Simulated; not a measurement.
# CsRb3C: a trial structure relaxed, part 3 of 3

Aim: relax a trial structure of CsRb3C and see where it ends.

DFT PBE, scalar-relativistic, plane waves, PAW. Earlier steps stand in the parts before.

## Step 6: Changing settings: ecutrho_ratio 12

Contents of input.yaml:

```yaml
crystal:
  lattice:
    - [6.6675152101, 0.0, 0.0]
    - [0.0, 6.6675152101, 0.0]
    - [0.0, 0.0, 6.6675152101]
  atoms:
    - { symbol: Cs, position: [0.5, 0.5, 0.5] }
    - { symbol: Rb, position: [0.5, 0.0, 0.0] }
    - { symbol: Rb, position: [0.0, 0.5, 0.0] }
    - { symbol: Rb, position: [0.0, 0.0, 0.5] }
    - { symbol: C, position: [0.0, 0.0, 0.0], spin: 2.01 }
basis:
  ecutwfc: 420
  ecutrho_ratio: 12
kpoints:
  mp_grid: { grid: [6, 6, 6] }
hamiltonian:
  xc: pbe
scf:
  occupations: { method: gaussian, width: 0.1 }
output:
  forces: true
  eigenvalues: true
  stress: true
magnetization:
  spin_polarized: true
relax:
  adjacent_minimum: "off"
  f_tol: 0.01
  max_steps: 80
  cell: { stress_tol: 0.05 }
```

Run with:

```bash
$ dft run input.yaml --threads 1 --pin off --max-ram 2048MiB --backend cpu --events-out ev --progress --plain --runs-dir out
```

Log:

```text
Warning: RAYON_NUM_THREADS=1 ignored (pool sized by the plan → 1); use --threads N
Engine: dft, x86_64-unknown-linux-gnu
Pseudopotentials: kind: paw
Pseudopotential: Cs, paw, valence charge 9, recommended cutoff 420 eV (normal), Cs.paw
Pseudopotential: Rb, paw, valence charge 9, recommended cutoff 420 eV (normal), Rb.paw
Pseudopotential: C, paw, valence charge 4, recommended cutoff 420 eV (normal), C.paw
Functional definition: PBE
  parameter kappa = 0.804
  parameter beta = 0.06672455060314922
  exchange = pbe_x(kappa = kappa, mu = beta*pi^2/3)
  correlation = pbe_c(beta = beta)
Crystal: 5 atoms, lattice volume = 296.409 Å³
Basis set: ecut = 420 eV, 5743 PW (Γ), exchange–correlation on 160×160×160 points (8 copies of the dense FFT grid, shifted against one another)
Bands: 27, of which v1, the nominal top of the filled ones, is band 20 counted from 1 (19 counted from 0)
Symmetry: 48 space group operations
Space group: Pm-3m (ITA 221), of the structure as read, at distance tolerance 6.7e-5 Å
Magnetic group: BNS 221.92 (UNI 1594), of the structure as read, at distance tolerance 6.7e-5 Å
k-points: 20 of 216
Non-local potential: Cs, projectors of the file, l = 0: 3, l = 1: 2, l = 2: 2, l = 3: 2
Non-local potential: Rb, projectors of the file, l = 0: 3, l = 1: 2, l = 2: 2
Non-local potential: C, projectors of the file, l = 0: 2, l = 1: 2, l = 2: 1
PAW form: soft (Blöchl's): semilocal exchange-correlation on the pseudo side does not see the compensation charge
PAW one-centre angular grid: Cs, 194 points (default); XC on 64 Gauss nodes
PAW one-centre angular grid: Rb, 110 points (default); XC on 64 Gauss nodes
PAW one-centre angular grid: C, 110 points (default); XC on 64 Gauss nodes
Initial density: superposition of atomic densities (chi_scale 0.1, normalization cell, long waves kept (reshape's long-wave potential 0.03 eV rms))
Starting moments: Σ|m| = 2.01 μB on 1 of 5 sites
Initial wavefunctions: pseudopotential atomic-orbital guess
Functional: x = pbe(κ = 0.804, μ = 0.2195149727645171), c = pbe(β = 0.06672455060314922)
iter 1 solved again at ethr=1.96e-3 eV; its pass at ethr=3.10e-3 eV (dr2=7.83e-1 eV) is discarded
SCF iter   1: F=—  HF=-15719.220730 eV  |F-HF|=—  |Δ(HF+E_count)|=         —  Δρ=4.90e-3 (↑4.90e-3 ↓4.44e-3)  dr2=7.66e-1  dr2_m=2.23e-2  M=1.743 μB ∫|m|=2.169 μB  β_m=0.30  ethr=1.96e-3  ⟨swp⟩=1.0  Hψ=6827  notcnv=0
preconditioner: auto → Kerker (q_TF=auto, 1.954 Å⁻¹)  [metal: Δε(μ)=0.008 eV  Ē_g=2.373 eV  σ=0.100 eV  W_gap=0.05  n_scr=32 (ndim 8)  ℏωp=5.3 eV  f_vac=0.000  D(μ)=3.53/eV (n_scr^D=18)]
spin=Collinear: Kerker preconditioning applied to the charge; magnetization (m = ρ↑ − ρ↓) channel mixes plain (no charge-response kernel on spin).
SCF iter   2: F=—  HF=-15719.183624 eV  |F-HF|=—  |Δ(HF+E_count)|=   3.71e-2  Δρ=4.15e-3 (↑4.15e-3 ↓2.36e-3)  dr2=3.18e-1  dr2_m=1.13e-2  M=1.807 μB ∫|m|=2.244 μB  β_m=0.30  ethr=1.91e-3  ⟨swp⟩=1.0  Hψ=1081  notcnv=0
SCF iter   3: F=—  HF=-15719.157489 eV  |F-HF|=—  |Δ(HF+E_count)|=   2.61e-2  Δρ=2.83e-3 (↑2.83e-3 ↓1.28e-3)  dr2=7.20e-2  dr2_m=5.49e-3  M=1.873 μB ∫|m|=2.336 μB  β_m=1.00  ethr=7.95e-4  ⟨swp⟩=1.4  Hψ=1138  notcnv=0
SCF iter   4: F=—  HF=-15719.158443 eV  |F-HF|=—  |Δ(HF+E_count)|=   9.54e-4  Δρ=8.67e-4 (↑8.67e-4 ↓8.18e-4)  dr2=6.26e-3  dr2_m=7.73e-4  M=1.869 μB ∫|m|=2.472 μB  β_m=1.00  ethr=1.80e-4  ⟨swp⟩=2.8  Hψ=1875  notcnv=0  defer=36
SCF iter   5: F=—  HF=-15719.163271 eV  |F-HF|=—  |Δ(HF+E_count)|=   4.83e-3  Δρ=5.49e-4 (↑5.49e-4 ↓5.33e-4)  dr2=3.11e-3  dr2_m=2.03e-4  M=1.849 μB ∫|m|=2.539 μB  β_m=1.00  ethr=1.57e-5  ⟨swp⟩=2.0  Hψ=1209  notcnv=0  defer=36
SCF iter   6: F=—  HF=-15719.165949 eV  |F-HF|=—  |Δ(HF+E_count)|=   2.68e-3  Δρ=3.16e-4 (↑3.16e-4 ↓1.51e-4)  dr2=2.11e-3  dr2_m=4.40e-5  M=1.825 μB ∫|m|=2.565 μB  β_m=0.30  ethr=7.76e-6  ⟨swp⟩=2.8  Hψ=1842  notcnv=0  defer=37
Mixer restart at iter 6: flushing history
spin-set hold released at iteration 6 (site moments contracting): the magnetisation degrees of freedom join the quasi-Newton model from the next iteration; the mixer history was flushed
SCF iter   7: F=—  HF=-15719.166808 eV  |F-HF|=—  |Δ(HF+E_count)|=   8.59e-4  Δρ=1.82e-4 (↑1.82e-4 ↓1.24e-4)  dr2=7.89e-4  dr2_m=3.03e-5  M=1.824 μB ∫|m|=2.575 μB  β_m=0.56  ethr=5.28e-6  ⟨swp⟩=1.1  Hψ=1049  notcnv=0  defer=37
SCF iter   8: F=—  HF=-15719.167839 eV  |F-HF|=—  |Δ(HF+E_count)|=   1.03e-3  Δρ=1.29e-4 (↑1.29e-4 ↓7.44e-5)  dr2=2.44e-4  dr2_m=1.81e-5  M=1.817 μB ∫|m|=2.595 μB  β_m=0.63  ethr=1.97e-6  ⟨swp⟩=2.0  Hψ=1190  notcnv=0  defer=37
SCF iter   9: F=—  HF=-15719.167944 eV  |F-HF|=—  |Δ(HF+E_count)|=   1.05e-4  Δρ=6.17e-5 (↑5.04e-5 ↓6.17e-5)  dr2=5.11e-5  dr2_m=5.76e-6  M=1.811 μB ∫|m|=2.610 μB  β_m=0.81  ethr=6.10e-7  ⟨swp⟩=1.9  Hψ=1138  notcnv=0  defer=37
SCF iter  10: F=—  HF=-15719.167924 eV  |F-HF|=—  |Δ(HF+E_count)|=   2.04e-5  Δρ=1.45e-5 (↑1.23e-5 ↓1.45e-5)  dr2=1.01e-5  dr2_m=2.74e-8  M=1.803 μB ∫|m|=2.625 μB  β_m=0.91  ethr=1.28e-7  ⟨swp⟩=2.8  Hψ=1612  notcnv=0  defer=40
SCF iter  11: F=—  HF=-15719.167924 eV  |F-HF|=—  |Δ(HF+E_count)|=   4.66e-7  Δρ=6.89e-6 (↑6.89e-6 ↓3.94e-6)  dr2=1.16e-6  dr2_m=2.56e-8  M=1.801 μB ∫|m|=2.626 μB  β_m=0.95  ethr=2.52e-8  ⟨swp⟩=2.0  Hψ=1164  notcnv=0  defer=40
iter 12 did not close the SCF: its close was put off until two iterations running show no level that it waits for move by more than its bar (scf_convergence_deferred on its scf_iter line)
SCF iter  12: F=-15719.167925 eV  HF=-15719.167925 eV  |F-HF|=3.60e-8  |Δ(HF+E_count)|=   1.21e-7  Δρ=1.57e-6 (↑1.57e-6 ↓9.64e-7)  dr2=3.94e-8  dr2_m=8.83e-10  M=1.801 μB ∫|m|=2.626 μB  β_m=0.98  ethr=2.50e-10  ⟨swp⟩=8.7  Hψ=5444  notcnv=0
iter 13 did not close the SCF: its close was put off until two iterations running show no level that it waits for move by more than its bar (scf_convergence_deferred on its scf_iter line)
SCF iter  13: F=-15719.167925 eV  HF=-15719.167925 eV  |F-HF|=4.30e-9  |Δ(HF+E_count)|=   4.93e-8  Δρ=5.34e-7 (↑5.34e-7 ↓4.22e-7)  dr2=5.29e-9  dr2_m=1.53e-10  M=1.801 μB ∫|m|=2.625 μB  β_m=0.99  ethr=9.85e-11  ⟨swp⟩=1.9  Hψ=3096  notcnv=0
SCF iter  14: F=-15719.167925 eV  HF=-15719.167925 eV  |F-HF|=1.84e-10  |Δ(HF+E_count)|=   8.68e-9  Δρ=1.42e-7 (↑1.42e-7 ↓1.38e-7)  dr2=4.73e-10  dr2_m=1.61e-11  M=1.801 μB ∫|m|=2.625 μB  ethr=1.32e-11  ⟨swp⟩=1.1  Hψ=2750  notcnv=0
SCF 1 converged in 14 iterations: F = -15719.167925 eV  dr2 = 4.73e-10
relax step   1: F+E_penalty+E_count = -15719.16792459 eV  Δ(F+E_penalty+E_count) = +0.000e0 eV  max|allowed force component| = 8.349e-30 eV/Å  Δτ_max = 0.0000 Å  P = +0.132 GPa  Ω = 296.409 Å³  (14 SCF iters, dr2 threshold 1.00e-7 eV, accepted)
Crystal: 5 atoms, lattice volume = 298.175 Å³
Initial density: handed on by an earlier stage of this run
Starting moments: Σ|m| = 2.01 μB on 1 of 5 sites; this step starts from the density that it was given
Initial wavefunctions: those handed on with the density
iter 1 solved again at ethr=7.90e-7 eV; its pass at ethr=3.10e-3 eV (dr2=3.16e-4 eV) is discarded
SCF iter   1: F=—  HF=-15719.169134 eV  |F-HF|=—  |Δ(HF+E_count)|=         —  Δρ=1.06e-4 (↑5.53e-5 ↓1.06e-4)  dr2=2.93e-4  dr2_m=3.68e-6  M=1.808 μB ∫|m|=2.633 μB  β_m=0.30  ethr=7.90e-7  ⟨swp⟩=2.0  Hψ=5605  notcnv=0
preconditioner: auto → Kerker (q_TF=auto, 1.952 Å⁻¹)  [metal: Δε(μ)=0.034 eV  Ē_g=2.226 eV  σ=0.100 eV  W_gap=0.19  n_scr=32 (ndim 8)  ℏωp=5.3 eV  f_vac=0.000  D(μ)=2.50/eV (n_scr^D=6)]
spin=Collinear: Kerker preconditioning applied to the charge; magnetization (m = ρ↑ − ρ↓) channel mixes plain (no charge-response kernel on spin).
SCF iter   2: F=—  HF=-15719.169102 eV  |F-HF|=—  |Δ(HF+E_count)|=   3.17e-5  Δρ=5.48e-5 (↑2.77e-5 ↓5.48e-5)  dr2=7.80e-5  dr2_m=2.73e-6  M=1.807 μB ∫|m|=2.632 μB  β_m=0.41  ethr=7.32e-7  ⟨swp⟩=1.5  Hψ=1126  notcnv=0
SCF iter   3: F=—  HF=-15719.169102 eV  |F-HF|=—  |Δ(HF+E_count)|=   4.09e-7  Δρ=3.27e-5 (↑3.27e-5 ↓2.17e-5)  dr2=2.30e-5  dr2_m=1.11e-6  M=1.807 μB ∫|m|=2.632 μB  β_m=0.58  ethr=1.95e-7  ⟨swp⟩=1.5  Hψ=1148  notcnv=0
SCF iter   4: F=—  HF=-15719.169042 eV  |F-HF|=—  |Δ(HF+E_count)|=   6.06e-5  Δρ=9.31e-6 (↑7.38e-6 ↓9.31e-6)  dr2=2.73e-6  dr2_m=8.58e-8  M=1.808 μB ∫|m|=2.631 μB  β_m=0.85  ethr=5.76e-8  ⟨swp⟩=2.0  Hψ=1243  notcnv=0
SCF iter   5: F=—  HF=-15719.169042 eV  |F-HF|=—  |Δ(HF+E_count)|=   1.29e-7  Δρ=4.09e-6 (↑4.09e-6 ↓3.91e-6)  dr2=2.64e-7  dr2_m=2.78e-8  M=1.808 μB ∫|m|=2.630 μB  β_m=0.93  ethr=6.83e-9  ⟨swp⟩=2.0  Hψ=1242  notcnv=0
SCF iter   6: F=-15719.169042 eV  HF=-15719.169042 eV  |F-HF|=1.16e-8  |Δ(HF+E_count)|=   3.83e-8  Δρ=1.18e-6 (↑1.16e-6 ↓1.18e-6)  dr2=4.21e-8  dr2_m=9.24e-10  M=1.808 μB ∫|m|=2.629 μB  ethr=1.09e-10  ⟨swp⟩=4.0  Hψ=4725  notcnv=0
SCF 2 converged in 6 iterations: F = -15719.169042 eV  dr2 = 4.21e-8
relax step   2: F+E_penalty+E_count = -15719.16904171 eV  Δ(F+E_penalty+E_count) = -1.117e-3 eV  max|allowed force component| = 2.473e-30 eV/Å  Δτ_max = 0.0000 Å  P = +0.101 GPa  Ω = 298.175 Å³  energy of the carried Pulay correction = -1.688e-4 eV  (6 SCF iters, dr2 threshold 4.37e-8 eV, accepted)
Crystal: 5 atoms, lattice volume = 304.094 Å³
Basis set: ecut = 420 eV, 6031 PW (Γ), exchange–correlation on 160×160×160 points (8 copies of the dense FFT grid, shifted against one another)
iter 1 solved again at ethr=7.19e-6 eV; its pass at ethr=3.10e-3 eV (dr2=2.88e-3 eV) is discarded
SCF iter   1: F=—  HF=-15719.170733 eV  |F-HF|=—  |Δ(HF+E_count)|=         —  Δρ=3.29e-4 (↑1.79e-4 ↓3.29e-4)  dr2=2.94e-3  dr2_m=3.57e-5  M=1.827 μB ∫|m|=2.655 μB  β_m=0.30  ethr=7.19e-6  ⟨swp⟩=2.0  Hψ=6211  notcnv=0
preconditioner: auto → Kerker (q_TF=auto, 1.946 Å⁻¹)  [metal: Δε(μ)=0.032 eV  Ē_g=2.209 eV  σ=0.100 eV  W_gap=0.18  n_scr=32 (ndim 8)  ℏωp=5.2 eV  f_vac=0.000  D(μ)=2.30/eV (n_scr^D=6)]
spin=Collinear: Kerker preconditioning applied to the charge; magnetization (m = ρ↑ − ρ↓) channel mixes plain (no charge-response kernel on spin).
SCF iter   2: F=—  HF=-15719.170498 eV  |F-HF|=—  |Δ(HF+E_count)|=   2.35e-4  Δρ=1.77e-4 (↑8.53e-5 ↓1.77e-4)  dr2=8.35e-4  dr2_m=2.75e-5  M=1.825 μB ∫|m|=2.652 μB  β_m=0.42  ethr=7.19e-6  ⟨swp⟩=1.5  Hψ=1120  notcnv=0
SCF iter   3: F=—  HF=-15719.170477 eV  |F-HF|=—  |Δ(HF+E_count)|=   2.06e-5  Δρ=1.13e-4 (↑1.13e-4 ↓6.43e-5)  dr2=2.28e-4  dr2_m=1.21e-5  M=1.826 μB ∫|m|=2.650 μB  β_m=0.55  ethr=2.09e-6  ⟨swp⟩=1.5  Hψ=1152  notcnv=0
SCF iter   4: F=—  HF=-15719.170448 eV  |F-HF|=—  |Δ(HF+E_count)|=   2.96e-5  Δρ=4.13e-5 (↑4.13e-5 ↓2.05e-5)  dr2=4.73e-5  dr2_m=1.41e-6  M=1.828 μB ∫|m|=2.649 μB  β_m=0.85  ethr=5.70e-7  ⟨swp⟩=2.0  Hψ=1258  notcnv=0
SCF iter   5: F=—  HF=-15719.170440 eV  |F-HF|=—  |Δ(HF+E_count)|=   8.04e-6  Δρ=2.39e-5 (↑1.49e-5 ↓2.39e-5)  dr2=1.09e-5  dr2_m=1.42e-7  M=1.828 μB ∫|m|=2.645 μB  β_m=0.93  ethr=1.18e-7  ⟨swp⟩=2.0  Hψ=1217  notcnv=0
SCF iter   6: F=—  HF=-15719.170384 eV  |F-HF|=—  |Δ(HF+E_count)|=   5.61e-5  Δρ=5.26e-6 (↑5.26e-6 ↓4.01e-6)  dr2=8.36e-7  dr2_m=8.17e-9  M=1.828 μB ∫|m|=2.644 μB  β_m=0.96  ethr=2.72e-8  ⟨swp⟩=2.0  Hψ=1227  notcnv=0
SCF iter   7: F=—  HF=-15719.170384 eV  |F-HF|=—  |Δ(HF+E_count)|=   8.98e-8  Δρ=1.00e-6 (↑1.00e-6 ↓8.88e-7)  dr2=2.64e-8  dr2_m=4.27e-10  M=1.829 μB ∫|m|=2.644 μB  β_m=0.98  ethr=2.09e-9  ⟨swp⟩=2.0  Hψ=1334  notcnv=0
SCF iter   8: F=-15719.170384 eV  HF=-15719.170384 eV  |F-HF|=1.32e-9  |Δ(HF+E_count)|=   1.05e-8  Δρ=3.90e-7 (↑3.07e-7 ↓3.90e-7)  dr2=3.27e-9  dr2_m=1.05e-10  M=1.829 μB ∫|m|=2.644 μB  ethr=6.41e-11  ⟨swp⟩=6.0  Hψ=4564  notcnv=0
SCF 3 converged in 8 iterations: F = -15719.170384 eV  dr2 = 3.27e-9
relax step   3: F+E_penalty+E_count = -15719.17038362 eV  Δ(F+E_penalty+E_count) = -1.342e-3 eV  max|allowed force component| = 3.678e-30 eV/Å  Δτ_max = 0.0000 Å  P = +0.003 GPa  Ω = 304.094 Å³  energy of the carried Pulay correction = -7.275e-4 eV  (8 SCF iters, dr2 threshold 2.56e-8 eV, accepted)
Initial wavefunctions: pseudopotential atomic-orbital guess (no wavefunctions were taken with the density)
iter 1 solved again at ethr=9.65e-7 eV; its pass at ethr=3.10e-3 eV (dr2=3.86e-4 eV) is discarded
SCF iter   1: F=—  HF=-15719.171250 eV  |F-HF|=—  |Δ(HF+E_count)|=         —  Δρ=2.05e-5 (↑2.05e-5 ↓4.12e-6)  dr2=6.08e-7  dr2_m=2.15e-7  M=1.829 μB ∫|m|=2.643 μB  β_m=0.30  ethr=9.65e-7  ⟨swp⟩=3.5  Hψ=8858  notcnv=0
eigensolver tolerance schedule: the retry pair's looser diagonalisation over-reported the residual by 633.82 of it (diagonalisation noise at 0.25 of the residual, at the tolerance the schedule requests for it); recorded, not acted on — ethr = c·dr2/N_el stays at c = 1.0e-1
preconditioner: auto → Kerker (q_TF=auto, 1.946 Å⁻¹)  [metal: Δε(μ)=0.039 eV  Ē_g=2.226 eV  σ=0.100 eV  W_gap=0.21  n_scr=32 (ndim 8)  ℏωp=5.2 eV  f_vac=0.000  D(μ)=2.33/eV (n_scr^D=6)]
spin=Collinear: Kerker preconditioning applied to the charge; magnetization (m = ρ↑ − ρ↓) channel mixes plain (no charge-response kernel on spin).
SCF iter   2: F=—  HF=-15719.171198 eV  |F-HF|=—  |Δ(HF+E_count)|=   5.19e-5  Δρ=1.40e-5 (↑1.40e-5 ↓2.14e-6)  dr2=1.19e-7  dr2_m=1.03e-7  M=1.829 μB ∫|m|=2.643 μB  β_m=0.48  ethr=1.52e-9  ⟨swp⟩=2.8  Hψ=2163  notcnv=0
SCF iter   3: F=—  HF=-15719.171199 eV  |F-HF|=—  |Δ(HF+E_count)|=   1.01e-6  Δρ=4.95e-6 (↑4.95e-6 ↓9.22e-7)  dr2=1.45e-8  dr2_m=1.20e-8  M=1.829 μB ∫|m|=2.644 μB  β_m=0.60  ethr=2.98e-10  ⟨swp⟩=2.1  Hψ=1473  notcnv=0
SCF iter   4: F=—  HF=-15719.171199 eV  |F-HF|=—  |Δ(HF+E_count)|=   1.61e-7  Δρ=2.84e-7 (↑2.84e-7 ↓2.28e-7)  dr2=6.15e-10  dr2_m=5.66e-11  M=1.829 μB ∫|m|=2.644 μB  β_m=0.75  ethr=3.62e-11  ⟨swp⟩=2.1  Hψ=1581  notcnv=0
SCF iter   5: F=—  HF=-15719.171199 eV  |F-HF|=—  |Δ(HF+E_count)|=   2.34e-9  Δρ=7.93e-8 (↑7.80e-8 ↓7.93e-8)  dr2=2.54e-10  dr2_m=2.25e-12  M=1.829 μB ∫|m|=2.644 μB  β_m=0.87  ethr=1.54e-12  ⟨swp⟩=2.2  Hψ=1587  notcnv=0
SCF iter   6: F=-15719.171199 eV  HF=-15719.171199 eV  |F-HF|=9.09e-12  |Δ(HF+E_count)|=  1.49e-10  Δρ=5.00e-8 (↑5.00e-8 ↓2.47e-8)  dr2=2.03e-11  dr2_m=2.54e-12  M=1.829 μB ∫|m|=2.644 μB  ethr=1.00e-12  ⟨swp⟩=3.4  Hψ=4248  notcnv=0
SCF 4 converged in 6 iterations: F = -15719.171199 eV  dr2 = 2.03e-11
relax step   4: F+E_penalty+E_count = -15719.17119907 eV  Δ(F+E_penalty+E_count) = -8.154e-4 eV  max|allowed force component| = 1.523e-30 eV/Å  Δτ_max = 0.0000 Å  P = +0.007 GPa  Ω = 304.094 Å³  stress off target by 6.71e-3 GPa  SCF on the basis re-selected at this cell (its energy is not comparable with the rows above)  (6 SCF iters)
basis re-selected at this cell: Δ(F+E_penalty+E_count) = -8.154e-4 eV, ΔP = +0.004 GPa vs the last step (what re-selecting the basis moved, of the pressure what is left beyond the Pulay correction that the steps carried, after the strain that the cell walked since its last selection, with what the two solves' SCF thresholds leave and, on support functions, any second-order correction that the steps lacked; it is no measure of the basis error at this ecutwfc). This SCF's stress stands 6.71e-3 GPa from its target on what of the cell is left free (relax.cell.stress_tol is 5.00e-2 GPa) and its largest allowed force component is 1.52e-30 eV/Å (relax.f_tol is 1.00e-2 eV/Å): within both
SCF converged after 6 iterations
Magnetization: 1.8285 μB (20.9143 up, 19.0857 down)
Absolute magnetization: 2.6411 μB (∫|ρ↑−ρ↓|, with the PAW one-centre terms)
Spin contamination: 0.4684 ħ² per cell (⟨S²⟩ above its minimum at these occupations)
Per-site moments (μB) at R_I (Å): [(-0.02500763106373062, 1.961454774916713), (0.005844420608627334, 1.386957972334341), (0.005844420608625478, 1.386957972334341), (0.005844420608626159, 1.386957972334341), (1.8756257919994208, 1.386957972334341)]
Free energy (F): -15719.171199 eV
Harris-Foulkes:  -15719.171199 eV  (|F-HF|=9.09e-12)
Internal energy: -15719.159545 eV  (E = F + TS)
E sigma→0 (E₀):  -15719.165372 eV
Entropy (-TS):   -0.011654 eV (-2.331 meV/atom)
Fermi energy:    3.234683 eV
--- Per-component energies (eV) ---
  E_band       = -400.301390
  E_kinetic    = 794.109782
  E_local      = -2436.720807  (includes V_loc(G=0)·N_el)
  E_nonlocal   = 578.933911
  E_hartree    = 694.331244
  E_xc         = -608.081774
  E_vxc        = -588.559856  (∫ρ·V_xc dr)
  E_paw        = -13018.658689  (= ΣΔE_a)
  E_vpaw       = -136.726825  (= ΣTr[D̂ρ^β])
  E_aug_tail   = 0.000000  (compensation charges beyond the density's cutoff)
  E_ewald      = -1723.073212
  E_smearing   = -0.011654  (= −TS)
  E_closure    = -0.000000  (closes the sum)
  Σ components = -15719.171199   (vs F -15719.171199, Δ=0.00e0)
--- Forces (eV/Å), atoms counted from 1 ---
  atom   1  Cs    -0.00000000     0.00000000     0.00000000
  atom   2  Rb     0.00000000     0.00000000     0.00000000
  atom   3  Rb     0.00000000    -0.00000000    -0.00000000
  atom   4  Rb     0.00000000    -0.00000000     0.00000000
  atom   5  C      0.00000000    -0.00000000    -0.00000000
  max |Σ_I F_I| component: 1.02e-30 eV/Å
--- Stress (GPa, compression-positive) ---
        0.006710      -0.000000       0.000000
       -0.000000       0.006710       0.000000
        0.000000       0.000000       0.006710
  P = ⅓ Tr σ = 0.0067 GPa (0.067 kbar)
--- Band table (eV; the first three rows and the last of 40) ---
  k-point 0 ↑: bands = ["-25.1576", "-25.1484", "-25.1484", "-20.6933", "-9.3451", "-9.3451", "-9.3451", "-9.3023", "-9.3023", "-9.3023", "-9.1264", "-9.1264", "-9.1264", "-7.5193", "-7.5193", "-7.5193", "-6.1042", "1.6758", "2.1313", "2.1313", "2.1313", "3.6260", "3.6260", "4.8687", "4.8687", "4.8687", "5.9864"]
  k-point 1 ↑: bands = ["-25.1571", "-25.1489", "-25.1484", "-20.6933", "-9.3412", "-9.3412", "-9.3411", "-9.3038", "-9.3038", "-9.3029", "-9.1384", "-9.1285", "-9.1285", "-7.5234", "-7.5201", "-7.5201", "-6.0797", "1.6820", "2.1197", "2.1197", "2.1473", "3.6447", "3.7232", "4.9259", "4.9259", "4.9346", "5.6406"]
  k-point 2 ↑: bands = ["-25.1557", "-25.1503", "-25.1484", "-20.6933", "-9.3316", "-9.3313", "-9.3313", "-9.3086", "-9.3086", "-9.3041", "-9.1636", "-9.1327", "-9.1327", "-7.5315", "-7.5219", "-7.5219", "-6.0305", "1.5805", "2.0969", "2.0969", "2.4172", "3.4673", "3.9606", "5.0808", "5.0808", "5.1082", "5.4608"]
  k-point 19 ↓: bands = ["-25.1467", "-25.1467", "-25.1467", "-20.7068", "-9.3853", "-9.3853", "-9.3853", "-9.2738", "-9.2738", "-9.2738", "-9.2619", "-9.0688", "-9.0688", "-7.5306", "-7.5306", "-7.5306", "-3.4249", "2.8039", "2.8039", "2.8039", "3.6337", "4.2237", "4.2237", "4.2237", "4.7310", "4.7310", "4.7310"]
--- Relaxed structure (3 steps of the walk, 3 accepted, 1 SCFs on fresh bases) ---
  F+E_penalty+E_count = -15719.17119907 eV   max|allowed force component| = 1.523e-30 eV/Å   (the final SCF, on the basis selected at the relaxed cell)
  cell:  # Å, volume = 304.0941 Å³
    - [6.72464471434832, 2.6080301330243816e-34, -6.098778157226247e-34]
    - [-7.663596237040876e-34, 6.72464471434832, 0.0]
    - [6.7407548053553255e-34, 0.0, 6.72464471434832]
  atoms:
    - { symbol: Cs, position: [0.5, 0.5, 0.5] }
    - { symbol: Rb, position: [0.5, 5.810904450198886e-37, 8.650537364697572e-38] }
    - { symbol: Rb, position: [-1.572141138889451e-36, 0.5, 3.0088825626237026e-38] }
    - { symbol: Rb, position: [-1.5721411389857668e-36, -3.967963879291436e-37, 0.5] }
    - { symbol: C, position: [1.9632958724648737e-36, 2.6327722471558764e-38, 8.650537369951323e-38] }
```

Run time: 84 s. Hardware: 1 thread of Intel Xeon Platinum 8488C (Sapphire Rapids), shared host; peak memory 1.4 GiB.

| run | ending | energy change | pressure (GPa) | gap (eV) | abs. moment (μB) | force (eV/Å) | cycles | time |
| --- | --- | --- | --- | --- | --- | --- | --- | --- |
| step 5 | converged | 0 | 0.0 | 0.00 | 2.64 | 0.00 | - | 67 s |
| variant | converged | 0.0 meV/atom | 0.0 | 0.00 | 2.64 | 0.00 | - | 84 s |

Changing the numerical grids hardly moves the energy: 0.0 meV/atom.

## Step 7: Outcome

The summary covers parts 1 to 3. Changes of volume or cell count from the first structure of part 1.

```
                              quantity                                                                      value
symmetry at the end (tolerance 0.05 Å)                                                space group Pm-3m (No. 221)
                     conventional cell  a = 6.725 Å, b = 6.725 Å, c = 6.725 Å, α = 90.00°, β = 90.00°, γ = 90.00°
                                volume                                                              60.82 Å³/atom
              energy over the elements                                                              +0.92 eV/atom
                       gap on the mesh                                                               none (metal)
                          total moment                                                               1.83 μB/cell
```

In words: The space group Pm-3m (No. 221) is kept, and the volume per atom grows by 78.9 % from the first guess. With a positive formation energy it can't be a ground state. No finished test with a distortion of lower symmetry is shown, so the end may be a saddle point. Other magnetic orders were not searched.
